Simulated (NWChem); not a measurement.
System: C3H4F2; SMILES CC=C(F)F

```xyz
9

C      0.0148     2.0134     0.0000
C     -0.6821     0.6870     0.0000
C     -0.0524    -0.4952     0.0000
F      1.2693    -0.6553     0.0000
F     -0.6568    -1.6782     0.0000
H     -0.2636     2.6162    -0.8906
H      1.1150     1.8952     0.0000
H     -0.2636     2.6162     0.8906
H     -1.7814     0.6430     0.0000
```
Atoms are numbered in this order, from 1.

Results from NWChem. Pople sets run with spherical d functions. Coordinates come from a PBE-D3(BJ)/def2-SVP optimisation. Ions are spin-unrestricted doublets at the neutral geometry; other ion states weren't tried.

Problem. Order these by “ΔSCF minus −ε(HOMO) (eV)”, lowest first: PBE0/6-31+G*; Hartree-Fock/6-31+G*; LRC-wPBEh/6-31+G*.

Solution. Hartree-Fock/6-31+G* (-1.29), LRC-wPBEh/6-31+G* (0.58), PBE0/6-31+G* (2.39)
